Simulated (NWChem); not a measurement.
System: C₂H₂ClF; SMILES C=C(F)Cl

```xyz
6

C     -1.1880     1.1533     0.0000
C     -0.0630     0.4523     0.0000
F      1.1463     1.0130     0.0000
Cl     0.0341    -1.2843     0.0000
H     -2.1515     0.6624     0.0000
H     -1.1403     2.2362     0.0000
```
Atoms are numbered in this order, from 1.

Program: NWChem. Structure relaxed at the B3LYP/6-31G* (spherical d) level. GIAO values for the isolated, static molecule; σ is the absolute isotropic shielding, δ = σ(reference) − σ with the isolated reference molecule computed at the same levels (13C: tetramethylsilane, 19F: trichlorofluoromethane, 1H: tetramethylsilane).

**Question.** Estimate the computed values for KT2/pcSseg-1. Quantities: δ C1 (ppm); δ C2 (ppm); δ F3 (ppm); σ Cl4 (ppm); δ H5 (ppm); δ H6 (ppm).

**Answer.** 
| Property | Value |
|---|---|
| δ C1 (ppm) | 86.4 |
| δ C2 (ppm) | 159.8 |
| δ F3 (ppm) | -84.1 |
| σ Cl4 (ppm) | 648.1 |
| δ H5 (ppm) | 4.42 |
| δ H6 (ppm) | 4.71 |
